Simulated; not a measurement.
# Sn3Se2S: a trial structure relaxed

Aim: relax a trial structure of Sn3Se2S and see where it ends, then test the end with a random kick.

Computed with an electronic-structure code (DFT PBE, scalar-relativistic, plane waves, PAW, unless a step's input says otherwise).

1 further run of the same task is left out (it didn't finish). Runs told in other sessions of the task aren't counted.

**1. The starting structure**

Symmetry: I4/mmm, No. 139, tetragonal system. Conventional cell: a = 4.241 Å, b = 4.241 Å, c = 17.970 Å, α = 90.00°, β = 90.00°, γ = 90.00°. Around Sn (site symmetry 4mm) lie 1 S at 2.92 Å and 5 Se at 3.00 to 3.07 Å. Sn (site symmetry 4/mmm) is surrounded by 2 Se at 3.00 Å and 4 S at 3.00 Å. Around Se (site symmetry 4mm) lie 6 Sn at 3.00 to 3.07 Å. Around S (site symmetry 4/mmm) lie 6 Sn at 2.92 to 3.00 Å.

Structure file:

```cif
data_structure
_symmetry_space_group_name_H-M 'I4/mmm'
_symmetry_Int_Tables_number 139
_cell_length_a 4.2414
_cell_length_b 4.2414
_cell_length_c 17.9698
_cell_angle_alpha 90.000
_cell_angle_beta 90.000
_cell_angle_gamma 90.000
_cell_volume 323.27
loop_
_atom_site_label
_atom_site_type_symbol
_atom_site_symmetry_multiplicity
_atom_site_Wyckoff_symbol
_atom_site_fract_x
_atom_site_fract_y
_atom_site_fract_z
_atom_site_occupancy
Sn1 Sn 4 e 0.50000 0.50000 0.33748 1
Sn2 Sn 2 b 0.50000 0.50000 0.00000 1
Se1 Se 4 e 0.50000 0.50000 0.16680 1
S1 S 2 a 0.00000 0.00000 0.00000 1
```

The start is the relaxed end of an invented cell (made as: elements ordered on the sites of the SnSe type, S/Se on Se (I4/mmm, No. 139)), taken up again for a closer look.

**2. A first look at the guess**

Contents of input.yaml:

```yaml
crystal:
  lattice:
    - [-2.1206951, 2.1206951, 8.9848973]
    - [2.1206951, -2.1206951, 8.9848973]
    - [2.1206951, 2.1206951, -8.9848973]
  atoms:
    - { symbol: Sn, position: [0.837476, 0.837476, 0.0] }
    - { symbol: Sn, position: [0.5, 0.5, 0.0] }
    - { symbol: Sn, position: [0.162524, 0.162524, 0.0] }
    - { symbol: Se, position: [0.6668, 0.6668, 0.0] }
    - { symbol: Se, position: [0.3332, 0.3332, 0.0] }
    - { symbol: S, position: [0.0, 0.0, 0.0] }
basis:
  ecutwfc: 420
kpoints:
  mp_grid: { grid: [6, 6, 6] }
hamiltonian:
  xc: pbe
scf:
  occupations: { method: gaussian, width: 0.1 }
  lower_state_search: "off"
output:
  forces: true
  stress: true
  eigenvalues: true
```

Command:

```
> dft run input.yaml --threads 4 --pin off --max-ram 8192MiB --backend cpu --events-out ev --progress --plain --runs-dir out
```

What it wrote (excerpt; [...] marks lines left out):

```text
Warning: RAYON_NUM_THREADS=4 ignored (pool sized by the plan → 4); use --threads N
[...]
Pseudopotentials: kind: paw
Pseudopotential: Sn, paw, valence charge 14, recommended cutoff 420 eV (normal), Sn.paw
Pseudopotential: Se, paw, valence charge 16, recommended cutoff 420 eV (normal), Se.paw
Pseudopotential: S, paw, valence charge 6, recommended cutoff 420 eV (normal), S.paw
Functional definition: PBE
[...]
Crystal: 6 atoms, lattice volume = 161.633 Å³
Basis set: ecut = 420 eV, 3151 PW (Γ), FFT grids on a1+a3, a2+a3, a3, exchange–correlation on 60×60×128 points (8 copies of the dense FFT grid, shifted against one another)
Bands: 48, of which v1, the nominal top of the filled ones, is band 40 counted from 1 (39 counted from 0)
[...]
SCF converged after 7 iterations
Free energy (F): -29915.379179 eV
[...]
E sigma→0 (E₀):  -29915.377921 eV
Entropy (-TS):   -0.002516 eV (-0.419 meV/atom)
Fermi energy:    8.812003 eV
[...]
--- Forces (eV/Å), atoms counted from 1 ---
  atom   1  Sn    -0.00000000     0.00000000     0.01967362
  atom   2  Sn     0.00000000    -0.00000000     0.00000000
  atom   3  Sn     0.00000000     0.00000000    -0.01967362
  atom   4  Se    -0.00000000    -0.00000000     0.00775984
  atom   5  Se     0.00000000     0.00000000    -0.00775984
  atom   6  S     -0.00000000     0.00000000     0.00000000
[...]
--- Stress (GPa, compression-positive) ---
       -0.195994       0.000000      -0.000000
        0.000000      -0.195994       0.000000
       -0.000000       0.000000      -0.111368
  P = ⅓ Tr σ = -0.1678 GPa (-1.678 kbar)
--- Band table (eV; the first three rows and the last of 30) ---
[...]
```

It took 2.9 s on 4 threads of Arm Neoverse V2, shared host; peak memory 0.6 GiB.

Read-out: pressure -0.2 GPa, largest force 0.02 eV/Å, gap on this mesh 0.14 eV. The relaxation goes to the converged mesh at once.

**3. Relaxation on the finer mesh**

input.yaml: that of step 2 with these lines changed.

```diff
@@ -15,3 +15,3 @@
 kpoints:
-  mp_grid: { grid: [6, 6, 6] }
+  mp_grid: { grid: [12, 12, 12] }
 hamiltonian:
@@ -19,4 +19,3 @@
 scf:
-  occupations: { method: gaussian, width: 0.1 }
-  lower_state_search: "off"
+  occupations: { method: gaussian, width: 0.01 }
 output:
@@ -25 +24,6 @@
   eigenvalues: true
+relax:
+  adjacent_minimum: "off"
+  f_tol: 0.01
+  max_steps: 80
+  cell: { stress_tol: 0.05 }
```

Command:

```
> dft run input.yaml --threads 4 --pin off --max-ram 8192MiB --backend cpu --events-out ev --progress --plain --runs-dir out
```

What it wrote:

```text
Warning: RAYON_NUM_THREADS=4 ignored (pool sized by the plan → 4); use --threads N
basis.fft_grid_basis auto: the FFT boxes are laid along the combinations [[1, 0, 1], [0, 1, 1], [0, 0, 1]] of the cell's own vectors, 4.241, 4.241 and 9.472 Å long. The dense box has 30×30×64 points. Along the cell's own vectors, as sized, it would have 64×64×64, 4.55 times as many. Of the 16 symmetry operations that the crystal satisfies within crystal.symmetry.tolerance (time reversal apart; of a slab, those that keep its plane) the dense box along the cell's own vectors carries 16, and the one as laid loses 12 of those. basis.fft_grid_basis: typed keeps the cell's own vectors: state it where this run's energies or levels are differenced outside the engine with another run's, or held beside a run that keeps those vectors.
Engine: dft, aarch64-unknown-linux-gnu
Pseudopotentials: kind: paw
Pseudopotential: Sn, paw, valence charge 14, recommended cutoff 420 eV (normal), Sn.paw
Pseudopotential: Se, paw, valence charge 16, recommended cutoff 420 eV (normal), Se.paw
Pseudopotential: S, paw, valence charge 6, recommended cutoff 420 eV (normal), S.paw
Functional definition: PBE
  parameter kappa = 0.804
  parameter beta = 0.06672455060314922
  exchange = pbe_x(kappa = kappa, mu = beta*pi^2/3)
  correlation = pbe_c(beta = beta)
Crystal: 6 atoms, lattice volume = 161.633 Å³
Basis set: ecut = 420 eV, 3151 PW (Γ), FFT grids on a1+a3, a2+a3, a3, exchange–correlation on 60×60×128 points (8 copies of the dense FFT grid, shifted against one another)
Bands: 48, of which v1, the nominal top of the filled ones, is band 40 counted from 1 (39 counted from 0)
Symmetry: 16 space group operations
Space group: I4/mmm (ITA 139), of the structure as read, at distance tolerance 5.4e-5 Å
k-points: 163 of 1728
Non-local potential: Sn, projectors of the file, l = 0: 2, l = 1: 2, l = 2: 2, l = 3: 2
Non-local potential: Se, projectors of the file, l = 0: 2, l = 1: 2, l = 2: 3, l = 3: 1
Non-local potential: S, projectors of the file, l = 0: 2, l = 1: 2, l = 2: 2
PAW form: soft (Blöchl's): semilocal exchange-correlation on the pseudo side does not see the compensation charge
PAW one-centre angular grid: Sn, 590 points (default); XC on 64 Gauss nodes
PAW one-centre angular grid: Se, 590 points (default); XC on 64 Gauss nodes
PAW one-centre angular grid: S, 110 points (default); XC on 64 Gauss nodes
Initial density: superposition of atomic densities (neutral atoms: chi_scale 0, normalization atom), corrected by the library's trained network
Initial wavefunctions: pseudopotential atomic-orbital guess
Functional: x = pbe(κ = 0.804, μ = 0.2195149727645171), c = pbe(β = 0.06672455060314922)
SCF iter   1: F=—  HF=-29915.363233 eV  |F-HF|=—  |Δ(HF+E_count)|=         —  Δρ=7.84e-4  dr2=3.13e-3  ethr=1.77e-3  ⟨swp⟩=6.8  Hψ=30473  notcnv=0
preconditioner: auto → Resta (q_TF=auto, 2.427 Å⁻¹)  ε∞=2.9  [insulator: Δε(μ)=0.147 eV  Ē_g=16.379 eV  σ=0.010 eV  W_gap=1.00  n_scr=42 (ndim 8)  ℏωp=22.6 eV  f_vac=0.009  D(μ)=0.00/eV (n_scr^D=0)  ε∞_Penn≈2.9]
SCF iter   2: F=—  HF=-29915.361013 eV  |F-HF|=—  |Δ(HF+E_count)|=   2.22e-3  Δρ=5.89e-4  dr2=8.61e-4  ethr=3.91e-6  ⟨swp⟩=2.9  Hψ=16995  notcnv=0  defer=418
SCF iter   3: F=—  HF=-29915.360961 eV  |F-HF|=—  |Δ(HF+E_count)|=   5.23e-5  Δρ=1.92e-4  dr2=1.23e-4  ethr=1.08e-6  ⟨swp⟩=2.9  Hψ=14412  notcnv=0  defer=418
SCF iter   4: F=—  HF=-29915.360960 eV  |F-HF|=—  |Δ(HF+E_count)|=   6.48e-7  Δρ=8.03e-5  dr2=8.43e-6  ethr=1.54e-7  ⟨swp⟩=2.0  Hψ=9404  notcnv=0  defer=418
SCF iter   5: F=—  HF=-29915.361094 eV  |F-HF|=—  |Δ(HF+E_count)|=   1.33e-4  Δρ=1.52e-5  dr2=5.64e-7  ethr=1.05e-8  ⟨swp⟩=2.0  Hψ=12559  notcnv=0  defer=418
SCF iter   6: F=-29915.361094 eV  HF=-29915.361094 eV  |F-HF|=5.33e-8  |Δ(HF+E_count)|=   8.67e-8  Δρ=6.78e-6  dr2=8.20e-8  ethr=1.25e-10  ⟨swp⟩=9.7  Hψ=39675  notcnv=0
SCF 1 converged in 6 iterations: F = -29915.361094 eV  dr2 = 8.20e-8
relax step   1: F+E_penalty+E_count = -29915.36109373 eV  Δ(F+E_penalty+E_count) = +0.000e0 eV  max|allowed force component| = 4.139e-3 eV/Å  Δτ_max = 0.0000 Å  P = -0.002 GPa  Ω = 161.633 Å³  (6 SCF iters, dr2 threshold 1.00e-7 eV, accepted)
Initial density: handed on by an earlier stage of this run
Initial wavefunctions: pseudopotential atomic-orbital guess (no wavefunctions were taken with the density)
iter 1 solved again at ethr=1.75e-7 eV; its pass at ethr=3.10e-3 eV (dr2=1.40e-4 eV) is discarded
SCF iter   1: F=—  HF=-29915.360959 eV  |F-HF|=—  |Δ(HF+E_count)|=         —  Δρ=7.25e-6  dr2=9.39e-8  ethr=1.75e-7  ⟨swp⟩=3.1  Hψ=50630  notcnv=0
preconditioner: auto → Resta (q_TF=auto, 2.427 Å⁻¹)  ε∞=2.9  [insulator: Δε(μ)=0.141 eV  Ē_g=16.381 eV  σ=0.010 eV  W_gap=1.00  n_scr=42 (ndim 8)  ℏωp=22.6 eV  f_vac=0.010  D(μ)=0.00/eV (n_scr^D=0)  ε∞_Penn≈2.9]
SCF iter   2: F=—  HF=-29915.361094 eV  |F-HF|=—  |Δ(HF+E_count)|=   1.34e-4  Δρ=3.85e-6  dr2=2.74e-8  ethr=1.17e-10  ⟨swp⟩=2.8  Hψ=14660  notcnv=0
SCF iter   3: F=—  HF=-29915.361094 eV  |F-HF|=—  |Δ(HF+E_count)|=   4.42e-8  Δρ=1.95e-6  dr2=7.78e-9  ethr=3.43e-11  ⟨swp⟩=2.0  Hψ=9845  notcnv=0
SCF iter   4: F=—  HF=-29915.361094 eV  |F-HF|=—  |Δ(HF+E_count)|=   1.69e-8  Δρ=2.04e-7  dr2=7.32e-11  ethr=9.73e-12  ⟨swp⟩=2.0  Hψ=10255  notcnv=0
iter 5 did not close the SCF: its close was put off for the readings that it lacked (scf_convergence_deferred on its scf_iter line)
SCF iter   5: F=-29915.361094 eV  HF=-29915.361094 eV  |F-HF|=3.64e-12  |Δ(HF+E_count)|=  3.64e-11  Δρ=5.79e-8  dr2=1.22e-11  ethr=1.00e-12  ⟨swp⟩=1.1  Hψ=7835  notcnv=0
iter 6 did not close the SCF: its close was put off for the readings that it lacked (scf_convergence_deferred on its scf_iter line)
SCF iter   6: F=-29915.361094 eV  HF=-29915.361094 eV  |F-HF|=0.00e0  |Δ(HF+E_count)|=  1.09e-11  Δρ=1.73e-8  dr2=8.00e-13  ethr=1.00e-12  ⟨swp⟩=1.0  Hψ=7824  notcnv=0
iter 7 did not close the SCF: its close was put off for the readings that it lacked (scf_convergence_deferred on its scf_iter line)
SCF iter   7: F=-29915.361094 eV  HF=-29915.361094 eV  |F-HF|=3.64e-12  |Δ(HF+E_count)|=  7.28e-12  Δρ=6.06e-9  dr2=6.29e-14  ethr=1.00e-12  ⟨swp⟩=1.0  Hψ=7824  notcnv=0
iter 8 did not close the SCF: its close was put off for the readings that it lacked (scf_convergence_deferred on its scf_iter line)
SCF iter   8: F=-29915.361094 eV  HF=-29915.361094 eV  |F-HF|=0.00e0  |Δ(HF+E_count)|=  7.28e-12  Δρ=2.10e-9  dr2=9.06e-15  ethr=1.00e-12  ⟨swp⟩=1.0  Hψ=7824  notcnv=0
SCF iter   9: F=-29915.361094 eV  HF=-29915.361094 eV  |F-HF|=7.28e-12  |Δ(HF+E_count)|=  3.64e-12  Δρ=7.94e-10  dr2=1.10e-15  ethr=1.00e-12  ⟨swp⟩=2.0  Hψ=21815  notcnv=0
SCF 2 converged in 9 iterations: F = -29915.361094 eV  dr2 = 1.10e-15
relax step   2: F+E_penalty+E_count = -29915.36109378 eV  Δ(F+E_penalty+E_count) = -4.877e-8 eV  max|allowed force component| = 4.147e-3 eV/Å  Δτ_max = 0.0000 Å  P = -0.002 GPa  Ω = 161.633 Å³  stress off target by 5.42e-3 GPa  SCF on the basis re-selected at this cell (its energy is not comparable with the rows above)  (9 SCF iters)
basis re-selected at this cell: Δ(F+E_penalty+E_count) = -4.877e-8 eV, ΔP = -0.000 GPa vs the last step (what re-selecting the basis moved, of the pressure what is left beyond the Pulay correction that the steps carried, after the strain that the cell walked since its last selection, with what the two solves' SCF thresholds leave and, on support functions, any second-order correction that the steps lacked; it is no measure of the basis error at this ecutwfc). This SCF's stress stands 5.42e-3 GPa from its target on what of the cell is left free (relax.cell.stress_tol is 5.00e-2 GPa) and its largest allowed force component is 4.15e-3 eV/Å (relax.f_tol is 1.00e-2 eV/Å): within both
SCF converged after 9 iterations
Free energy (F): -29915.361094 eV
Harris-Foulkes:  -29915.361094 eV  (|F-HF|=7.28e-12)
Internal energy: -29915.361094 eV  (E = F + TS)
E sigma→0 (E₀):  -29915.361094 eV
Fermi energy:    8.817486 eV
--- Per-component energies (eV) ---
  E_band       = -1079.013289
  E_kinetic    = 895.763459
  E_local      = -8184.181655  (includes V_loc(G=0)·N_el)
  E_nonlocal   = -1261.772804
  E_hartree    = 4328.748391
  E_xc         = -1455.117440
  E_vxc        = -572.877282  (∫ρ·V_xc dr)
  E_paw        = -16819.812817  (= ΣΔE_a)
  E_vpaw       = -613.440572  (= ΣTr[D̂ρ^β])
  E_aug_tail   = -0.001217  (compensation charges beyond the density's cutoff)
  E_ewald      = -7418.987011
  E_smearing   = -0.000000  (= −TS)
  E_closure    = -0.000000  (closes the sum)
  Σ components = -29915.361094   (vs F -29915.361094, Δ=0.00e0)
--- Forces (eV/Å), atoms counted from 1 ---
  atom   1  Sn    -0.00000000     0.00000000     0.00414668
  atom   2  Sn     0.00000000    -0.00000000    -0.00000000
  atom   3  Sn     0.00000000     0.00000000    -0.00414668
  atom   4  Se    -0.00000000    -0.00000000    -0.00283582
  atom   5  Se     0.00000000     0.00000000     0.00283582
  atom   6  S     -0.00000000     0.00000000     0.00000000
  max |Σ_I F_I| component: 8.67e-19 eV/Å
--- Stress (GPa, compression-positive) ---
       -0.005424       0.000000      -0.000000
        0.000000      -0.005424      -0.000000
       -0.000000       0.000000       0.005148
  P = ⅓ Tr σ = -0.0019 GPa (-0.019 kbar)
--- Band table (eV; the first three rows and the last of 163) ---
  k-point 0: bands = ["-39.0116", "-39.0116", "-39.0100", "-39.0099", "-39.0069", "-39.0069", "-39.0064", "-39.0064", "-39.0063", "-39.0063", "-13.1017", "-13.0902", "-13.0841", "-13.0790", "-13.0790", "-12.9930", "-12.9822", "-12.9786", "-12.9762", "-12.9723", "-12.9723", "-12.9688", "-12.9662", "-12.9660", "-12.9660", "-5.1421", "-4.3961", "-4.1099", "2.0307", "2.0553", "3.5559", "5.2427", "5.2427", "5.3417", "5.3417", "5.3790", "5.4201", "6.3612", "6.3833", "6.3833", "12.0379", "12.1318", "12.1448", "12.3344", "12.9032", "12.9032", "13.0366", "13.2814"]
  k-point 1: bands = ["-39.0116", "-39.0116", "-39.0099", "-39.0099", "-39.0069", "-39.0069", "-39.0064", "-39.0064", "-39.0063", "-39.0063", "-13.1004", "-13.0893", "-13.0850", "-13.0792", "-13.0791", "-12.9916", "-12.9817", "-12.9772", "-12.9749", "-12.9726", "-12.9725", "-12.9702", "-12.9671", "-12.9664", "-12.9661", "-5.0769", "-4.3636", "-4.0813", "1.8206", "1.8531", "3.2206", "5.0916", "5.1338", "5.1738", "5.1983", "6.0058", "6.1468", "6.2559", "6.2710", "6.8913", "11.7551", "11.7761", "11.9054", "12.2092", "12.3343", "12.6944", "12.7187", "12.8630"]
  k-point 2: bands = ["-39.0116", "-39.0116", "-39.0099", "-39.0099", "-39.0069", "-39.0069", "-39.0064", "-39.0064", "-39.0063", "-39.0063", "-13.0966", "-13.0883", "-13.0863", "-13.0799", "-13.0797", "-12.9882", "-12.9804", "-12.9741", "-12.9737", "-12.9730", "-12.9723", "-12.9713", "-12.9692", "-12.9681", "-12.9664", "-4.8902", "-4.2765", "-4.0054", "1.4502", "1.5021", "2.6468", "4.7195", "4.7672", "5.2647", "5.3910", "5.9697", "5.9833", "7.0541", "7.3606", "7.7059", "10.3202", "10.4979", "10.5377", "11.9043", "12.1463", "12.3614", "12.7547", "12.9016"]
  k-point 162: bands = ["-39.0116", "-39.0116", "-39.0100", "-39.0099", "-39.0069", "-39.0069", "-39.0064", "-39.0064", "-39.0063", "-39.0063", "-13.1017", "-13.0906", "-13.0841", "-13.0789", "-13.0789", "-12.9931", "-12.9816", "-12.9785", "-12.9762", "-12.9729", "-12.9729", "-12.9689", "-12.9661", "-12.9655", "-12.9655", "-4.9615", "-4.8015", "-3.8728", "2.5481", "2.6540", "2.6958", "3.2360", "4.9879", "4.9879", "5.9600", "5.9600", "6.0057", "6.0057", "7.4720", "7.8520", "10.2590", "10.4186", "11.7292", "12.7293", "12.7293", "12.9005", "12.9005", "13.2513"]
--- Relaxed structure (1 steps of the walk, 1 accepted, 1 SCFs on fresh bases) ---
  F+E_penalty+E_count = -29915.36109378 eV   max|allowed force component| = 4.147e-3 eV/Å   (the final SCF, on the basis selected at the relaxed cell)
  cell:  # Å, volume = 161.6328 Å³
    - [-2.1206951, 2.1206951, 8.9848973]
    - [2.1206951, -2.1206951, 8.9848973]
    - [2.1206951, 2.1206951, -8.9848973]
  atoms:
    - { symbol: Sn, position: [0.837476, 0.837476, 0.0] }
    - { symbol: Sn, position: [0.5, 0.5, 0.0] }
    - { symbol: Sn, position: [0.162524, 0.162524, 0.0] }
    - { symbol: Se, position: [0.6668, 0.6668, 0.0] }
    - { symbol: Se, position: [0.3332, 0.3332, 0.0] }
    - { symbol: S, position: [0.0, 0.0, 0.0] }
```

It took 36 s on 4 threads of Arm Neoverse V2, shared host; peak memory 1.1 GiB.

The steps of the relaxation:

```
step  energy from step 1 (eV/cell)  largest force component (eV/Å)  pressure (GPa)  volume (Å³)
   1                        0.0000                          0.0041            0.00       161.63
   2                        0.0000                          0.0041            0.00       161.63
```

Step 1 is the start. Step 2 repeats the geometry before it on a plane-wave basis chosen anew for that cell, so its energy need not be comparable with the rows above.

Lengths and angles in the start's conventional setting:

|  | before | after | change |
| --- | --- | --- | --- |
| a (Å) | 4.241 | 4.241 | 0.0 % |
| b (Å) | 4.241 | 4.241 | 0.0 % |
| c (Å) | 17.970 | 17.970 | 0.0 % |
| volume (Å³/atom) | 26.94 | 26.94 | 0.0 % |
| shortest distance (Å) | 2.921 | 2.921 | 0.0 % |
| space group (0.01 Å) | I4/mmm | I4/mmm | same |

Forces and stress were held to the start's 16 operations: a distortion of lower symmetry was not tested.

**4. Kick test: the unmoved cell on a coarse mesh**

Contents of input.yaml:

```yaml
crystal:
  lattice:
    - [-4.2413902, 4.2413902, 0.0]
    - [4.2413902, 4.2413902, 0.0]
    - [2.1206951, -2.1206951, -8.9848973]
  atoms:
    - { symbol: Sn, position: [0.162524, 0.0, 0.325048] }
    - { symbol: Sn, position: [0.662524, 0.5, 0.325048] }
    - { symbol: Sn, position: [0.5, 0.0, 0.0] }
    - { symbol: Sn, position: [0.0, 0.5, 0.0] }
    - { symbol: Sn, position: [0.837476, 1.0, 0.674952] }
    - { symbol: Sn, position: [0.337476, 0.5, 0.674952] }
    - { symbol: Se, position: [0.3332, 1.0, 0.6664] }
    - { symbol: Se, position: [0.8332, 0.5, 0.6664] }
    - { symbol: Se, position: [0.6668, 1.0, 0.3336] }
    - { symbol: Se, position: [0.1668, 0.5, 0.3336] }
    - { symbol: S, position: [0.0, 0.0, 0.0] }
    - { symbol: S, position: [0.5, 0.5, 0.0] }
basis:
  ecutwfc: 420
kpoints:
  mp_grid: { grid: [4, 4, 4] }
hamiltonian:
  xc: pbe
scf:
  occupations: { method: gaussian, width: 0.2 }
  lower_state_search: "off"
output:
  forces: true
  stress: true
  eigenvalues: true
```

Command:

```
> dft run input.yaml --threads 4 --pin off --max-ram 8192MiB --backend cpu --events-out ev --progress --plain --runs-dir out
```

What it wrote (excerpt; [...] marks lines left out):

```text
[...]
SCF converged after 7 iterations
Free energy (F): -59830.659656 eV
[...]
E sigma→0 (E₀):  -59830.652720 eV
Entropy (-TS):   -0.013872 eV (-1.156 meV/atom)
Fermi energy:    8.827644 eV
[...]
--- Forces (eV/Å), atoms counted from 1 ---
  atom   1  Sn    -0.00000000    -0.00000000     0.02137142
  atom   2  Sn    -0.00000000    -0.00000000     0.02137142
  atom   3  Sn    -0.00000000    -0.00000000     0.00000000
[...]
  atom   5  Sn     0.00000000     0.00000000    -0.02137142
  atom   6  Sn     0.00000000     0.00000000    -0.02137142
  atom   7  Se    -0.00000000     0.00000000     0.01479844
  atom   8  Se    -0.00000000     0.00000000     0.01479844
[...]
--- Stress (GPa, compression-positive) ---
        0.078999      -0.018451      -0.000000
       -0.018451       0.078999       0.000000
        0.000000       0.000000      -0.473221
  P = ⅓ Tr σ = -0.1051 GPa (-1.051 kbar)
--- Band table (eV; the first three rows and the last of 21) ---
[...]
```

Wall time 7.6 s (4 threads of Arm Neoverse V2, shared host); peak memory 1.3 GiB.

The cell holds 12 atoms, 2 times the relaxed one.

(Part 1 of 3 ends here.)
